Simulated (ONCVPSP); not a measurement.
**Pseudopotential generation for nickel: ONCV, PBE**

Task: generate the file, and judge it by its errors in other configurations, its logarithmic derivatives, its ghosts and its cutoff.

Program: ONCVPSP 4.0.1.1 (patched build). Reference atom: PBE, scalar-relativistic, spherical and spin-unpolarised. All values are calculated.

### 1 The atom and the settings

The settings as typed:

| Quantity | Value |
| --- | --- |
| element | nickel (Ni, Z = 28) |
| type | optimised norm-conserving Vanderbilt (ONCV) |
| frozen core | [Ne] |
| valence charge | 18 |
| reference configuration | 3s2 3p6 3d8 4s2 |
| partial waves | 3s+4s: rc 1.20 bohr, ncon 3, nbas 8, qcut 12.9 1/bohr, 2 projectors; 3p: rc 1.00 bohr, ncon 4, nbas 9, qcut 11.2 1/bohr, 3 projectors, debl 0.7 Ha; 3d: rc 0.90 bohr, ncon 3, nbas 8, qcut 19 1/bohr, 2 projectors, debl 1.6 Ha |
| local potential | polynomial inside 0.65 bohr (lpopt 1, dvloc0 3 Ha) |
| core correction | Teter function, fcfact 2.25, rcfact 1 |

The nodes and maxima of the atom's own shells, from an earlier all-electron run, set the scale for the radii.

All-electron outer shells of the reference configuration (PBE, scalar-relativistic, ld1.x):

```json
{"shell": "2p", "level (eV)": "-844.68", "outermost node (bohr)": "–", "outermost maximum (bohr)": "0.16"}
{"shell": "3s", "level (eV)": "-111.06", "outermost node (bohr)": "0.30", "outermost maximum (bohr)": "0.64"}
{"shell": "3p", "level (eV)": "-71.39", "outermost node (bohr)": "0.27", "outermost maximum (bohr)": "0.65"}
{"shell": "3d", "level (eV)": "-8.87", "outermost node (bohr)": "–", "outermost maximum (bohr)": "0.63"}
{"shell": "4s", "level (eV)": "-5.64", "outermost node (bohr)": "0.92", "outermost maximum (bohr)": "2.24"}
{"shell": "4p", "level (eV)": "-1.22", "outermost node (bohr)": "1.00", "outermost maximum (bohr)": "3.17"}
```

### 2 Generation

Ni.dat reads:

```
# ATOM AND REFERENCE CONFIGURATION
# atsym  z   nc   nv     iexc    psfile
  Ni 28.00    3    4        4      upf
#
#   n    l    f
    1    0    2.00
    2    0    2.00
    2    1    6.00
    3    0    2.00
    3    1    6.00
    3    2    8.00
    4    0    2.00
#
# PSEUDOPOTENTIAL AND OPTIMIZATION
# lmax
    2
#
#   l,   rc,      ep,       ncon, nbas, qcut
    0    1.20    0.00    3    8   12.90
    1    1.00    0.00    4    9   11.20
    2    0.90    0.00    3    8   19.00
#
# LOCAL POTENTIAL
# lloc, lpopt,  rc(5),   dvloc0
    4    1    0.65    3.00
#
# VANDERBILT-KLEINMAN-BYLANDER PROJECTORs
# l, nproj, debl
    0    2    1.20
    1    3    0.70
    2    2    1.60
#
# MODEL CORE CHARGE
# icmod, fcfact, rcfact
    3    2.25    1.00
#
# LOG DERIVATIVE ANALYSIS
# epsh1, epsh2, depsh
   -6.00    5.00    0.04
#
# OUTPUT GRID
# rlmax, drl
    6.00    0.01
#
# TEST CONFIGURATIONS
# ncnf
    4
# nvcnf
#   n    l    f
    4
    3    0    2.00
    3    1    6.00
    3    2    8.00
    4    0    1.00
#
    4
    3    0    2.00
    3    1    6.00
    3    2    8.00
    4    0    0.00
#
    4
    3    0    2.00
    3    1    6.00
    3    2    7.00
    4    0    0.00
#
    4
    3    0    2.00
    3    1    6.00
    3    2    9.00
    4    0    1.00
#
```

Launch:

```sh
$ oncvpsp.x < Ni.dat > Ni.out
```

Output in Ni.out (without the consistency checks and plot data):

```text
ONCVPSP  (Optimized Norm-Conservinng Vanderbilt PSeudopotential)
scalar-relativistic version 4.0.1.1, modified

#   n    l    f        energy (Ha)
    1    0    2.00    -3.0179302E+02
    2    0    2.00    -3.6081658E+01
    2    1    6.00    -3.1041524E+01
    3    0    2.00    -4.0813551E+00
    3    1    6.00    -2.6234603E+00
    3    2    8.00    -3.2611809E-01
    4    0    2.00    -2.0737762E-01

Reference configufation results
  iterations    31
  all-electron total energy (Ha)   -1.52053716D+03

Begin loop to  construct optimized pseudo wave functions
and semi-local pseudopoentials for all angular momenta

Calculating optimized projector #   1

 for l=   0

    Fraction of norm inside rc  0.936709
    Optimizing pswf for qcut=  12.92 a_B^-1,  ecut=  83.43 Ha
    Residual kinetic energy error=  1.78D-08 Ha

    Energy error per electron        Cutoff
         Ha          eV             Ha
         0.01000     0.27211       37.51
         0.00100     0.02721       49.44
         0.00010     0.00272       59.07
         0.00001     0.00027       67.10

Calculating optimized projector #   2

 for l=   0

    Fraction of norm inside rc  0.035051
    Optimizing pswf for qcut=  12.92 a_B^-1,  ecut=  83.43 Ha
    Residual kinetic energy error=  3.36D-09 Ha

    Energy error per electron        Cutoff
         Ha          eV             Ha
         0.01000     0.27211       22.67
         0.00100     0.02721       39.75
         0.00010     0.00272       51.73
         0.00001     0.00027       61.43

WARNING wellstate: negative energy specified for n= 4 l=  1
WARNING scattering state with energy  0.25000000
WARNING will be used for the first projector

   Wellstate for l =  1  n =  4
     eigenvalue =   0.2500
     asymptotic potential =   0.7500
     half-point radius =  3.1983

   Wellstate for l =  1  n =  5
     eigenvalue =   0.9500
     asymptotic potential =   1.4500
     half-point radius =  4.3627

Calculating optimized projector #   1

 for l=   1

    Fraction of norm inside rc  0.788064
    Optimizing pswf for qcut=  11.20 a_B^-1,  ecut=  62.74 Ha
    Residual kinetic energy error=  1.72D-06 Ha

    Energy error per electron        Cutoff
         Ha          eV             Ha
         0.01000     0.27211       32.43
         0.00100     0.02721       41.02
         0.00010     0.00272       48.09
         0.00001     0.00027       54.08

Calculating optimized projector #   2

 for l=   1

    Fraction of norm inside rc  0.041881
    Optimizing pswf for qcut=  11.20 a_B^-1,  ecut=  62.74 Ha
    Residual kinetic energy error=  9.78D-07 Ha

    Energy error per electron        Cutoff
         Ha          eV             Ha
         0.01000     0.27211       24.26
         0.00100     0.02721       33.88
         0.00010     0.00272       41.95
         0.00001     0.00027       48.49

Calculating optimized projector #   3

 for l=   1

    Fraction of norm inside rc  0.026959
    Optimizing pswf for qcut=  11.20 a_B^-1,  ecut=  62.74 Ha
    Residual kinetic energy error=  9.28D-07 Ha

    Energy error per electron        Cutoff
         Ha          eV             Ha
         0.01000     0.27211       23.08
         0.00100     0.02721       32.98
         0.00010     0.00272       41.20
         0.00001     0.00027       47.78

   Wellstate for l =  2  n =  4
     eigenvalue =   1.2739
     asymptotic potential =   1.7739
     half-point radius =  2.6203

Calculating optimized projector #   1

 for l=   2

    Fraction of norm inside rc  0.532988
    Optimizing pswf for qcut=  19.02 a_B^-1,  ecut= 180.85 Ha
    Residual kinetic energy error=  4.10D-07 Ha

    Energy error per electron        Cutoff
         Ha          eV             Ha
         0.01000     0.27211       98.64
         0.00100     0.02721      121.47
         0.00010     0.00272      139.14
         0.00001     0.00027      154.45

Calculating optimized projector #   2

 for l=   2

    Fraction of norm inside rc  0.103272
    Optimizing pswf for qcut=  19.02 a_B^-1,  ecut= 180.85 Ha
    Residual kinetic energy error=  2.39D-08 Ha

    Energy error per electron        Cutoff
         Ha          eV             Ha
         0.01000     0.27211       88.41
         0.00100     0.02721      113.78
         0.00010     0.00272      134.30
         0.00001     0.00027      150.91

Construct Vanderbilt / Kleinmman-Bylander projectors

B matrix Hermiticity error, ll=   0
   1   2    4.1636E-04

  Orthonormal projector coefficients  2.0303E+01  3.0521E+00

B matrix Hermiticity error, ll=   1
   1   2    3.5611E-04
   1   3   -3.7149E-04
   2   3    2.2712E-05

  Orthonormal projector coefficients  5.3190E+01  7.7260E+00  1.5089E+00

B matrix Hermiticity error, ll=   2
   1   2    2.2554E-04

  Orthonormal projector coefficients -1.7149E+01 -3.3024E+00

Model core correction analysis
  based on d2Exc/dn_idn_j

d2excae - all-electron derivatives

   -4.366262D-02   -4.047965D-02   -2.932659D-02   -1.880464D-03
   -4.047985D-02   -3.883720D-02   -2.894607D-02   -2.235711D-03
   -2.932700D-02   -2.894630D-02   -2.657990D-02   -6.554948D-03
   -1.880311D-03   -2.235406D-03   -6.553522D-03   -3.205955D-02

d2excps - pseudofunction derivatives with no core correction

   -4.470568D-02   -4.143255D-02   -3.258132D-02   -2.020274D-03
   -4.143267D-02   -3.964808D-02   -3.195980D-02   -2.303532D-03
   -3.258177D-02   -3.195999D-02   -2.851328D-02   -6.721040D-03
   -2.019951D-03   -2.303225D-03   -6.719617D-03   -3.207057D-02

rms 2nd derivative error    1.709434E-03

rmatch, rhocmatch    0.3625   72.7683

Teter function model core charge with specified parameters

d2excps - pseudofunction derivatives with core correction

   -4.280700D-02   -4.074396D-02   -3.232683D-02   -1.893968D-03
   -4.074403D-02   -3.936777D-02   -3.182415D-02   -2.258182D-03
   -3.232707D-02   -3.182432D-02   -2.841163D-02   -6.704891D-03
   -1.893807D-03   -2.257874D-03   -6.703471D-03   -3.206217D-02

rms 2nd derivative error    1.563711E-03

Pseudoatom total energy -169.837984

Diagnostic tests using Vanderbilt-Kleinman-Bylander pseudopotentials
  1 or more projectors used as specified by nproj input data

   l    rcore       rmatch      e in        delta e   norm test  slope test

   0   1.2063078   1.2429339  -4.0813551   0.0000053   1.0002144   1.0002023
   0   1.2063078   1.2429339  -0.2073776   0.0000072   1.0000580   1.0000445

   1   1.0021223   1.0325489  -2.6234603  -0.0000206   1.0001910   1.0002278
   1   1.0021223   1.0325489   0.2500000   0.0000400   1.0004412   1.0004412
   1   1.0021223   1.0325489   0.9500000   0.0000588   1.0004834   1.0004834

   2   0.9052219   0.9327064  -0.3261181  -0.0000059   1.0001374   1.0001126
   2   0.9052219   0.9327064   1.2738819  -0.0000298   1.0003563   1.0003563

 Testing for bound ghosts
   n   l    E NL Schr. Eq   E Basis Diag.   E Cutoff

   1   0       -4.081350       -4.081343    181.39
   2   0       -0.207370       -0.017357    181.39

   2   1       -2.623481       -2.623041    498.18

   3   2       -0.326124       -0.291111    419.75

 Testing for highly-localized positive-energy ghosts
       l    <radius>/rc     E Basis Diag.   E Cutoff

Test configuration 0

   n   l     f        eae           eps        diff
   1   0  2.0000 -301.79302479
   2   0  2.0000  -36.08165790
   2   1  6.0000  -31.04152425
   3   0  2.0000   -4.08135507   -4.08134976    5.30D-06
   3   1  6.0000   -2.62346029   -2.62348084   -2.06D-05
   3   2  8.0000   -0.32611809   -0.32612402   -5.93D-06
   4   0  2.0000   -0.20737762   -0.20737042    7.20D-06

    Total energies and differences
      AE_ref= -1.52053716D+03  AE_tst= -1.52053716D+03  dif=  0.00D+00
      PS_ref= -1.69837984D+02  PS_tst= -1.69837984D+02  dif=  6.82D-13
      PSP excitation error= -6.82D-13

Test configuration 1

   n   l     f        eae           eps        diff
   1   0  2.0000 -302.12970706
   2   0  2.0000  -36.41105929
   2   1  6.0000  -31.37153017
   3   0  2.0000   -4.41610021   -4.41589190    2.08D-04
   3   1  6.0000   -2.95872329   -2.95858008    1.43D-04
   3   2  8.0000   -0.65871516   -0.65878342   -6.83D-05
   4   0  1.0000   -0.48450941   -0.48447173    3.77D-05

    Total energies and differences
      AE_ref= -1.52053716D+03  AE_tst= -1.52019455D+03  dif=  3.43D-01
      PS_ref= -1.69837984D+02  PS_tst= -1.69495357D+02  dif=  3.43D-01
      PSP excitation error= -1.59D-05

Test configuration 2

   n   l     f        eae           eps        diff
   1   0  2.0000 -302.52322818
   2   0  2.0000  -36.79354193
   2   1  6.0000  -31.75492161
   3   0  2.0000   -4.80484065   -4.80438361    4.57D-04
   3   1  6.0000   -3.34774717   -3.34738324    3.64D-04
   3   2  8.0000   -1.04241554   -1.04258684   -1.71D-04

    Total energies and differences
      AE_ref= -1.52053716D+03  AE_tst= -1.51955692D+03  dif=  9.80D-01
      PS_ref= -1.69837984D+02  PS_tst= -1.68857730D+02  dif=  9.80D-01
      PSP excitation error= -1.21D-05

Test configuration 3

   n   l     f        eae           eps        diff
   1   0  2.0000 -303.27509033
   2   0  2.0000  -37.56643301
   2   1  6.0000  -32.52586860
   3   0  2.0000   -5.53382286   -5.53478538   -9.63D-04
   3   1  6.0000   -4.06840434   -4.06884641   -4.42D-04
   3   2  7.0000   -1.72953876   -1.72952649    1.23D-05

    Total energies and differences
      AE_ref= -1.52053716D+03  AE_tst= -1.51818005D+03  dif=  2.36D+00
      PS_ref= -1.69837984D+02  PS_tst= -1.67480655D+02  dif=  2.36D+00
      PSP excitation error= -2.15D-04

Test configuration 4

   n   l     f        eae           eps        diff
   1   0  2.0000 -301.61056432
   2   0  2.0000  -35.87778085
   2   1  6.0000  -30.83974589
   3   0  2.0000   -3.89575397   -3.89503431    7.20D-04
   3   1  6.0000   -2.44273859   -2.44212731    6.11D-04
   3   2  9.0000   -0.17070397   -0.17072870   -2.47D-05
   4   0  1.0000   -0.16510629   -0.16503758    6.87D-05

    Total energies and differences
      AE_ref= -1.52053716D+03  AE_tst= -1.52059584D+03  dif= -5.87D-02
      PS_ref= -1.69837984D+02  PS_tst= -1.69896667D+02  dif= -5.87D-02
      PSP excitation error=  9.04D-06
```

It took 5.7 s on 1 thread of Neoverse-V1, shared host.

The projector energies used in the p channel were -2.623, 0.250, 0.950 Ha; the program set a typed value aside.

Partial waves on a coarse radial grid (AE all-electron, PS pseudo):

```
r (bohr)    3s AE   3s PS   3d AE   3d PS
   0.060   0.1294  0.1163  0.0283  0.0078
   0.120  -0.5255  0.2391  0.1393  0.0582
   0.180  -0.6821  0.3725  0.3023  0.1733
   0.240  -0.4282  0.5169  0.4755  0.3461
   0.300  -0.0002  0.6685  0.6322  0.5461
   0.360   0.4349  0.8192  0.7603  0.7339
   0.420   0.7952  0.9588  0.8567  0.8786
   0.480   1.0538  1.0768  0.9229  0.9680
   0.540   1.2126  1.1642  0.9624  1.0074
   0.600   1.2873  1.2158  0.9799  1.0122
   0.660   1.2963  1.2297  0.9801  0.9976
   0.720   1.2590  1.2089  0.9674  0.9743
   0.780   1.1910  1.1586  0.9453  0.9471
   0.840   1.1046  1.0865  0.9169  0.9170
   0.900   1.0090  1.0003  0.8842  0.8841
   0.960   0.9107  0.9073  0.8490  0.8488
   1.020   0.8142  0.8131  0.8124  0.8123
   1.080   0.7223  0.7220  0.7755  0.7754
   1.140   0.6368  0.6366  0.7387  0.7386
   1.200   0.5584  0.5583  0.7027  0.7026
   1.260   0.4875  0.4874  0.6677  0.6676
   1.320   0.4241  0.4240  0.6339  0.6338
   1.380   0.3677  0.3676  0.6014  0.6013
   1.440   0.3179  0.3179  0.5703  0.5702
   1.500   0.2743  0.2742  0.5407  0.5406
   1.560   0.2362  0.2361  0.5125  0.5125
```

Densities times 4π (e/bohr³); a dash where the program caps the true core:

```csv
r (bohr),pseudo valence,true core,model core
0.060,9.587,–,150.1
0.180,27.68,–,73.62
0.300,59.9,200.2,15.77
0.420,74.64,27.81,0.9767
0.540,64.12,3.539,0.0003798
0.660,45.35,0.4331,0.001275
0.780,29.12,0.05261,0.0001451
0.900,17.71,0.006389,9.701e-07
1.020,10.52,0.0007813,9.864e-06
1.140,6.301,9.744e-05,0
1.260,3.873,1.229e-05,0
1.380,2.47,1.579e-06,0
1.500,1.646,2e-07,0
```

### 3 The configuration tests of the same run

Energies count from the reference configuration 3s2 3p6 3d8 4s2; the error is all-electron less pseudo.

```csv
valence configuration,charge,ΔE all-electron (eV),error AE − PS (meV)
3s2 3p6 3d8 4s1,+1,9.323,-0.4
3s2 3p6 3d8 4s0,+2,26.674,-0.3
3s2 3p6 3d7 4s0,+3,64.140,-5.9
3s2 3p6 3d9 4s1,0,-1.597,+0.2
```

### 4 Scattering by logarithmic derivatives

Taken from the files of the generation run. The phase is arctan(r·R′/R) of the radial function R, unwrapped, with energies in Ha. A pole is an energy at which the radial function vanishes at the test radius. The pseudo phase is shifted by a multiple of π to meet the all-electron one at the reference energy. Levels narrower than the energy grid can be missing from the poles. The last column is the largest difference on the grid between −0.5 and +0.5 Ha.

```tsv
channel	radius (bohr)	reference (Ha)	poles AE	poles PS	window around the reference with phases within 0.05 rad (Ha)	largest difference near zero (rad)
s	1.22	-0.21	-3.28	-3.28	the whole range	0.000
p	1.01	-2.62	-0.18	-0.18	the whole range	0.000
d	0.92	-0.33	2.92	2.92	the whole range	0.000
```

Phases (rad) along the scan:

```csv
E (Ha),s AE,s PS,p AE,p PS
-5.96,0.888,0.888,0.770,0.770
-5.40,0.509,0.509,0.562,0.562
-4.84,-0.440,-0.440,0.231,0.231
-4.28,-1.183,-1.183,-0.231,-0.231
-3.72,-1.460,-1.460,-0.685,-0.685
-3.16,-1.594,-1.594,-1.004,-1.004
-2.60,-1.679,-1.679,-1.206,-1.206
-2.04,-1.746,-1.746,-1.338,-1.338
-1.48,-1.806,-1.806,-1.430,-1.430
-0.92,-1.867,-1.867,-1.500,-1.500
-0.36,-1.938,-1.938,-1.555,-1.555
0.20,-2.025,-2.025,-1.602,-1.602
0.76,-2.142,-2.142,-1.644,-1.644
1.32,-2.313,-2.313,-1.683,-1.683
1.88,-2.576,-2.577,-1.720,-1.720
2.44,-2.968,-2.969,-1.759,-1.759
3.00,-3.431,-3.433,-1.801,-1.801
3.56,-3.813,-3.815,-1.847,-1.847
4.12,-4.066,-4.068,-1.901,-1.901
4.68,-4.228,-4.231,-1.965,-1.965
```

### 5 Convergence and ghost test

From the same output: the cutoffs (Ha) at which the residual kinetic energy of the hardest occupied pseudo-wave falls to 1 and 0.1 mHa per electron are 121 Ha and 139 Ha.

The program's own ghost test: no bound ghost flagged; no localised positive-energy state flagged.

Cutoff (Ha) at which the first wave of each channel reaches a given error (Ha per electron):

```
  error     s     p      d
1.0e-02  37.5  32.4   98.6
3.2e-03  43.9  36.9  110.8
1.0e-03  49.4  41.0  121.5
3.2e-04  54.5  44.8  131.0
1.0e-04  59.1  48.1  139.1
3.2e-05  63.0  51.2  147.3
1.0e-05  67.1  54.1  154.5
```

### 6 Results

| quantity | value |
| --- | --- |
| cutoffs for 1 and 0.1 mHa per electron, occupied waves | 121 Ha and 139 Ha |
| bound ghosts | none found |
| GHOST(+) flags | none at low energy |
| largest test error (AE − PS) | -5.9 meV, for 3s2 3p6 3d7 4s0 |
| largest phase difference near zero energy, channels read | 0.000 rad |
| rms error of d²Exc/dn², without and with the model core | 1.71 and 1.56 mHa |
| projector energies reset by the program | p: -2.623, 0.250, 0.950 Ha |

By total energies transferability is good: the largest error is 5.9 meV on 64.1 eV, for 3s2 3p6 3d7 4s0. It counts as very hard, with 121 Ha needed at the looser tolerance. At the looser tolerance the 3d wave is the slowest; 3s needs 49 Ha. The program's ghost test flags no bound state. Near zero energy the phases of the channels with partial waves agree within 0.001 rad.
